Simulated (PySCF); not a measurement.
**C4H9BN2: NMR shifts, electronic excitations and K edges in gas and solvents**

Aim: compute the NMR shifts, electronic excitations and K edges of C4H9BN2 (`C#CB(N)NCC`), and see what a dielectric continuum does where one was used.

The runs use PySCF 2.14.0, with density-fitted response routines of our own; the level of theory stands in each step. All values are computed, except where a source is named. Atoms count from 0, in the outputs and in this text.

### 1 The starting structure

16 atoms, charge 0, multiplicity 1; geometry from: GFN2-xTB.

Bonds of the start (Å): C0–C1 1.20, C1–B2 1.53, B2–N3 1.41, B2–N4 1.40, N4–C5 1.44, C5–C6 1.53, C0–H7 1.05, N3–H8 1.00, N3–H9 1.00, N4–H10 1.01, C5–H11 1.10, C5–H12 1.09, C6–H13 1.09, C6–H14 1.09, C6–H15 1.09.

### 2 Relaxing the molecule at PBE0-D3(BJ)/def2-SVP

Job settings and geometry (Å):

```
{"job": {"xc": "PBE0", "basis": "def2-SVP", "d3": "d3bj", "grid": 1, "kind": "geom"}, "charge": 0, "multiplicity": 1}
C     -1.880821     2.284423     0.132139
C     -1.574318     1.123726     0.192660
B     -1.208528    -0.359669     0.257474
N     -2.208586    -1.316994     0.001869
N      0.100592    -0.758823     0.574902
C      1.237679     0.089559     0.827272
C      2.298506    -0.024946    -0.269713
H     -2.146875     3.301198     0.082582
H     -3.156912    -1.068481    -0.210242
H     -2.050809    -2.308350     0.027867
H      0.333321    -1.740586     0.582707
H      1.692876    -0.171180     1.793508
H      0.879305     1.119422     0.884823
H      1.875313     0.264168    -1.228592
H      2.660133    -1.049071    -0.345313
H      3.141524     0.624547    -0.047870
```

The log of the run:

```text
step   0  E = -291.66886024  max force = 0.018891
step   1  E = -291.67098036  max force = 0.003759
step   2  E = -291.67100519  max force = 0.000742
step   3  E = -291.67100828  max force = 0.001775
step   4  E = -291.67101841  max force = 0.000165
optimisation converged
```

It took 43 s on 1 thread, shared host.

Step by step:

| step | energy from step 0 (eV) | largest force component (eV/Å) |
| --- | --- | --- |
| 0 | 0.0000 | 0.9714 |
| 1 | -0.0577 | 0.1933 |
| 2 | -0.0584 | 0.0382 |
| 3 | -0.0585 | 0.0913 |
| 4 | -0.0587 | 0.0085 |

Distances of close pairs at the start and the end, largest changes first:

| bond | before (Å) | after (Å) | change (Å) |
| --- | --- | --- | --- |
| C1–B2 | 1.529 | 1.552 | +0.023 |
| C0–H7 | 1.052 | 1.075 | +0.023 |
| C0–C1 | 1.202 | 1.217 | +0.015 |
| C6–H15 | 1.087 | 1.101 | +0.014 |
| C6–H14 | 1.089 | 1.103 | +0.014 |
| C6–H13 | 1.087 | 1.101 | +0.013 |
| B2–N4 | 1.405 | 1.415 | +0.010 |
| C5–C6 | 1.530 | 1.521 | -0.009 |

The next job starts from the end point, and lists it.

| at the end point | value |
| --- | --- |
| point group (found at 0.08 Å tolerance) | C1 |
| rotational constants (GHz, main isotopes) | 3.389, 1.763, 1.250 |
| dipole moment (D) | 1.50 |

### 3 NMR shieldings: PBE0/pcSseg-1 in acetone

Job settings and geometry (Å):

```
{"job": {"kind": "nmr", "xc": "PBE0", "basis": "pcSseg-1", "solvent": "acetone", "pop": true}, "charge": 0, "multiplicity": 1}
C     -1.762454     2.229239     0.055789
C     -1.462223     1.051494     0.118252
B     -1.097577    -0.455117     0.193317
N     -2.114459    -1.401910    -0.077066
N      0.224251    -0.836537     0.524468
C      1.349552     0.031450     0.768967
C      2.411708    -0.035777    -0.317951
H     -2.026495     3.269670     0.000035
H     -3.057537    -1.120715    -0.298254
H     -1.977824    -2.402067    -0.047542
H      0.454978    -1.823360     0.540206
H      1.809153    -0.203005     1.747633
H      0.966690     1.059902     0.849740
H      1.991509     0.266726    -1.289300
H      2.808374    -1.058658    -0.427505
H      3.260365     0.626500    -0.085436
```

Level: GIAO PBE0/pcSseg-1 NMR shielding, non-relativistic, IEF-PCM acetone.

The log of the run:

```text
coarse grid: 13136 points
cycle   1  E = -291.7442468408  dE =  6.798e-01  |g| = 5.252e-01  |ddm| = 3.431e+00
cycle   2  E = -291.7307265268  dE =  1.352e-02  |g| = 5.939e-01  |ddm| = 8.521e-01
cycle   3  E = -291.8095083282  dE = -7.878e-02  |g| = 1.209e-01  |ddm| = 4.538e-01
cycle   4  E = -291.8126576577  dE = -3.149e-03  |g| = 4.477e-02  |ddm| = 1.018e-01
cycle   5  E = -291.8131009932  dE = -4.433e-04  |g| = 1.454e-02  |ddm| = 3.520e-02
cycle   6  E = -291.8131511483  dE = -5.016e-05  |g| = 2.261e-03  |ddm| = 1.087e-02
cycle   7  E = -291.8131522433  dE = -1.095e-06  |g| = 6.107e-04  |ddm| = 1.886e-03
final grid: 126376 points
cycle   8  E = -291.8483541235  dE = -3.457e-05  |g| = 8.506e-03  |ddm| = 2.913e-02
cycle   9  E = -291.8483486760  dE =  5.447e-06  |g| = 1.004e-02  |ddm| = 1.273e-02
cycle  10  E = -291.8483710927  dE = -2.242e-05  |g| = 8.141e-04  |ddm| = 6.644e-03
cycle  11  E = -291.8483712452  dE = -1.525e-07  |g| = 2.374e-04  |ddm| = 7.197e-04
cycle  12  E = -291.8483712545  dE = -9.319e-09  |g| = 1.182e-04  |ddm| = 2.250e-04
cycle  13  E = -291.8483712577  dE = -3.201e-09  |g| = 3.819e-05  |ddm| = 9.643e-05
cycle  14  E = -291.8483712580  dE = -3.299e-10  |g| = 1.076e-05  |ddm| = 3.006e-05
converged SCF energy = -291.8483712580

GIAO shielding tensors (ppm)
atom      isotropic    diamagn.    paramagn.     s11        s22        s33       span
  0 C       86.410     262.349    -175.938     10.239     11.709    237.282    227.043
  1 C       93.458     258.339    -164.881    -11.095     -1.882    293.351    304.446
  2 B       81.950     194.779    -112.829     48.953     90.523    106.375     57.422
  3 N      196.355     316.784    -120.429    136.297    207.942    244.825    108.528
  4 N      165.082     323.336    -158.255     95.076    190.987    209.181    114.106
  5 C      143.068     243.247    -100.178    121.441    139.131    168.634     47.193
  6 C      163.454     247.398     -83.944    145.400    159.664    185.298     39.899
  7 H       28.514      32.589      -4.075     23.603     24.005     37.934     14.331
  8 H       28.554      29.032      -0.478     22.439     26.181     37.043     14.604
  9 H       28.727      30.107      -1.380     22.600     26.008     37.573     14.974
 10 H       28.542      33.629      -5.087     21.645     29.644     34.337     12.692
 11 H       28.298      28.749      -0.452     22.645     27.756     34.492     11.846
 12 H       27.890      31.175      -3.285     23.109     28.833     31.727      8.619
 13 H       30.267      30.343      -0.076     26.542     29.310     34.948      8.405
 14 H       30.166      28.871       1.295     26.536     28.294     35.669      9.134
 15 H       30.183      27.824       2.360     26.129     27.086     37.336     11.207
```

Wall time 29 s (1 thread, shared host).

Shifts follow as δ = σ(reference) − σ, with reference shieldings (ppm) from runs at the same level and on the same kind of geometry: ¹H TMS 31.24, ¹³C TMS 185.4, ¹⁵N NH3 268.4, ¹¹B BF3·OEt2 101.3. The references are single molecules in the same continuum, so shifts against H2O, NH3, PH3, H3PO4 or CFCl3 are not on the usual liquid scales and can be off by tens of ppm. Atoms listed in one row are averaged.

| atoms | environment | σ (ppm) | δ (ppm) |
| --- | --- | --- | --- |
| C0 | terminal alkyne carbon | 86.4 | 99.0 |
| C1 | alkyne carbon | 93.5 | 92.0 |
| C5 | sp3 CH2 bonded to N | 143.1 | 42.4 |
| C6 | methyl carbon | 163.5 | 22.0 |
| H11, H12 | hydrogen on an sp3 CH2 bonded to N | 28.09 | 3.15 |
| H7 | hydrogen on a terminal alkyne carbon | 28.51 | 2.73 |
| H10 | hydrogen on a nitrogen bonded to C, B | 28.54 | 2.70 |
| H8, H9 | hydrogen on a nitrogen bonded to B | 28.64 | 2.60 |
| H13, H14, H15 | hydrogen on a methyl carbon | 30.21 | 1.04 |
| B2 | boron bonded to C, 2 N | 82.0 | 19.4 |
| N4 | nitrogen bonded to C, B, H | 165.1 | 103.4 |
| N3 | nitrogen bonded to B, 2 H | 196.4 | 72.1 |

The run also stored atomic charges by several schemes (e):

| atoms | Mulliken | IAO | Hirshfeld | ESP fit |
| --- | --- | --- | --- | --- |
| C0 | -0.31 | -0.24 | -0.12 | -0.38 |
| C1 | -0.08 | -0.15 | -0.13 | -0.18 |
| B2 | 0.47 | 0.22 | 0.15 | 0.61 |
| N3 | -0.50 | -0.59 | -0.26 | -1.08 |
| N4 | -0.54 | -0.42 | -0.19 | -0.84 |
| C5 | -0.06 | -0.13 | -0.02 | 0.44 |
| C6 | -0.31 | -0.42 | -0.12 | -0.36 |

Mayer bond orders: C0–C1 2.55, C1–B2 0.90, B2–N3 1.28, B2–N4 1.22, N4–C5 0.96, C5–C6 1.05.

### 4 NMR shieldings: PBE0/pcSseg-1 in chloroform

Same as in step 3 but for these lines:

```diff
@@ -1,2 +1,2 @@
-{"job": {"kind": "nmr", "xc": "PBE0", "basis": "pcSseg-1", "solvent": "acetone", "pop": true}, "charge": 0, "multiplicity": 1}
+{"job": {"kind": "nmr", "xc": "PBE0", "basis": "pcSseg-1", "solvent": "chloroform", "pop": false}, "charge": 0, "multiplicity": 1}
 C     -1.762454     2.229239     0.055789
```

With the program's defaults for keys left out, this is: GIAO PBE0/pcSseg-1 NMR shielding, non-relativistic, IEF-PCM chloroform.

The log of the run:

```text
coarse grid: 13136 points
cycle   1  E = -291.7401383599  dE =  6.839e-01  |g| = 5.299e-01  |ddm| = 3.431e+00
cycle   2  E = -291.7237655703  dE =  1.637e-02  |g| = 6.066e-01  |ddm| = 8.823e-01
cycle   3  E = -291.8059644757  dE = -8.220e-02  |g| = 1.336e-01  |ddm| = 4.754e-01
cycle   4  E = -291.8099388388  dE = -3.974e-03  |g| = 4.578e-02  |ddm| = 1.101e-01
cycle   5  E = -291.8104014446  dE = -4.626e-04  |g| = 1.475e-02  |ddm| = 3.595e-02
cycle   6  E = -291.8104529307  dE = -5.149e-05  |g| = 2.255e-03  |ddm| = 1.139e-02
cycle   7  E = -291.8104540118  dE = -1.081e-06  |g| = 6.248e-04  |ddm| = 1.919e-03
final grid: 126376 points
cycle   8  E = -291.8456777256  dE = -3.444e-05  |g| = 8.537e-03  |ddm| = 2.892e-02
cycle   9  E = -291.8456720703  dE =  5.655e-06  |g| = 1.010e-02  |ddm| = 1.285e-02
cycle  10  E = -291.8456948104  dE = -2.274e-05  |g| = 8.317e-04  |ddm| = 6.739e-03
cycle  11  E = -291.8456949675  dE = -1.570e-07  |g| = 2.606e-04  |ddm| = 7.490e-04
cycle  12  E = -291.8456949783  dE = -1.085e-08  |g| = 1.408e-04  |ddm| = 2.508e-04
cycle  13  E = -291.8456949831  dE = -4.736e-09  |g| = 3.849e-05  |ddm| = 1.096e-04
cycle  14  E = -291.8456949834  dE = -3.300e-10  |g| = 1.076e-05  |ddm| = 3.078e-05
converged SCF energy = -291.8456949834

GIAO shielding tensors (ppm)
atom      isotropic    diamagn.    paramagn.     s11        s22        s33       span
  0 C       87.040     262.597    -175.558     11.058     12.703    237.358    226.300
  1 C       93.486     258.279    -164.792    -10.849     -2.029    293.338    304.187
  2 B       81.886     194.654    -112.768     49.300     89.936    106.424     57.124
  3 N      196.682     316.624    -119.943    137.732    207.079    245.234    107.502
  4 N      165.274     323.192    -157.918     96.636    190.226    208.960    112.324
  5 C      143.036     243.062    -100.026    121.361    139.143    168.603     47.243
  6 C      163.270     247.306     -84.036    145.365    159.420    185.025     39.661
  7 H       28.644      32.706      -4.062     23.756     24.161     38.014     14.258
  8 H       28.639      29.093      -0.454     22.503     26.302     37.110     14.607
  9 H       28.909      30.239      -1.330     22.808     26.247     37.673     14.865
 10 H       28.758      33.769      -5.011     21.876     29.935     34.461     12.585
 11 H       28.335      28.791      -0.455     22.674     27.810     34.522     11.848
 12 H       27.833      31.093      -3.260     23.045     28.758     31.695      8.650
 13 H       30.209      30.297      -0.088     26.485     29.248     34.895      8.409
 14 H       30.236      28.929       1.307     26.626     28.376     35.706      9.080
 15 H       30.206      27.851       2.355     26.156     27.125     37.338     11.182
```

Wall time 30 s (1 thread, shared host).

In short: δ C0 98.1, C1 91.7, C5 42.1, C6 21.9, H11 3.16, H7 2.60 ppm (means over like atoms).

### 5 Excited states and response: wB97X-D/def2-SVPD

Same as in step 4 but for these lines:

```diff
@@ -1,2 +1,2 @@
-{"job": {"kind": "nmr", "xc": "PBE0", "basis": "pcSseg-1", "solvent": "chloroform", "pop": false}, "charge": 0, "multiplicity": 1}
+{"job": {"kind": "uv", "xc": "wB97X-D", "basis": "def2-SVPD", "dynamic": true, "nstates": 6, "ntriplets": 0}, "charge": 0, "multiplicity": 1}
 C     -1.762454     2.229239     0.055789
```

With the program's defaults for keys left out, this is: TDDFT wB97X-D/def2-SVPD, vertical, gas phase, core orbitals frozen in the response.

The log of the run:

```text
coarse grid: 13136 points
cycle   1  E = -291.8402345816  dE =  8.149e-01  |g| = 4.654e-01  |ddm| = 8.764e+00
cycle   2  E = -291.8642292942  dE = -2.399e-02  |g| = 3.979e-01  |ddm| = 1.576e+00
cycle   3  E = -291.8976443388  dE = -3.342e-02  |g| = 7.927e-02  |ddm| = 6.558e-01
cycle   4  E = -291.8988937130  dE = -1.249e-03  |g| = 4.236e-02  |ddm| = 2.602e-01
cycle   5  E = -291.8993265746  dE = -4.329e-04  |g| = 1.030e-02  |ddm| = 1.094e-01
cycle   6  E = -291.8993525802  dE = -2.601e-05  |g| = 1.639e-03  |ddm| = 3.340e-02
cycle   7  E = -291.8993536304  dE = -1.050e-06  |g| = 4.580e-04  |ddm| = 1.125e-02
final grid: 126376 points
cycle   8  E = -291.9382765134  dE = -8.263e-05  |g| = 7.749e-03  |ddm| = 2.075e-01
cycle   9  E = -291.9382784343  dE = -1.921e-06  |g| = 7.402e-03  |ddm| = 3.443e-02
cycle  10  E = -291.9382896384  dE = -1.120e-05  |g| = 4.462e-04  |ddm| = 1.076e-02
cycle  11  E = -291.9382896969  dE = -5.851e-08  |g| = 2.386e-04  |ddm| = 3.201e-03
cycle  12  E = -291.9382897123  dE = -1.547e-08  |g| = 8.274e-05  |ddm| = 9.185e-04
cycle  13  E = -291.9382897141  dE = -1.798e-09  |g| = 3.083e-05  |ddm| = 2.257e-04
cycle  14  E = -291.9382897145  dE = -3.571e-10  |g| = 1.166e-05  |ddm| = 1.164e-04
converged SCF energy = -291.9382897145

Static polarisability (au): isotropic 78.934, principal 60.591 84.314 91.897

Singlet excitations
state   eV       nm        f      main configurations
  1   5.9168    209.5   0.00011   H-2->L+1 0.90
  2   6.1768    200.7   0.00295   H->L 0.84
  3   6.2862    197.2   0.09153   H->L+1 0.38, H-1->L+1 0.34, H-2->L+2 0.11
  4   6.4516    192.2   0.11699   H->L+1 0.56, H-1->L+1 0.26
  5   6.6509    186.4   0.00023   H-1->L+2 0.40, H-1->L+4 0.31
  6   6.9579    178.2   0.01438   H->L+2 0.69, H-1->L 0.11
```

Run time: 59 s. Hardware: 1 thread, shared host.

The orbitals next to the gap, with their largest atomic shares:

| orbital | eV | atoms |
| --- | --- | --- |
| HOMO−3 | -11.08 | N3 28 %, B2 16 %, C1 13 % |
| HOMO−2 | -9.72 | C0 44 %, C1 42 %, H7 4 % |
| HOMO−1 | -9.52 | C0 34 %, C1 33 %, N3 17 % |
| HOMO | -8.55 | N4 43 %, N3 24 %, C5 8 % |
| LUMO | 1.85 | B2 53 %, H9 9 %, H10 8 % |
| LUMO+1 | 1.92 | C0 28 %, C1 26 %, B2 20 % |
| LUMO+2 | 2.67 | C0 17 %, C6 14 %, C1 13 % |

With each of the 6 states as a Gaussian band of 0.4 eV half-width at 1/e, the curve within the window shown has maxima at 194 nm (ε 8,300) L/(mol cm). Beyond the last state computed it falls off for lack of states. The curve at chosen wavelengths:

```csv
nm,ε (L/mol/cm)
171,424
173,645
176,1151
178,1655
181,2745
183,3699
186,5342
188,6426
191,7707
193,8170
196,8146
198,7678
201,6485
203,5511
206,4029
208,3131
211,2020
213,1453
216,842
218,567
221,300
223,190
226,93
228,56
231,26
233,15
```

Ground-state properties from the same run:

| property | computed |
| --- | --- |
| dipole moment (D) | 1.25 |
| polarisability (Å³) | 11.70 |
| HOMO–LUMO gap (eV) | 10.40 |
| −ε(HOMO) (eV) | 8.55 |
| C6 with itself (au) | 2491 |

[end of part 1 of 2]
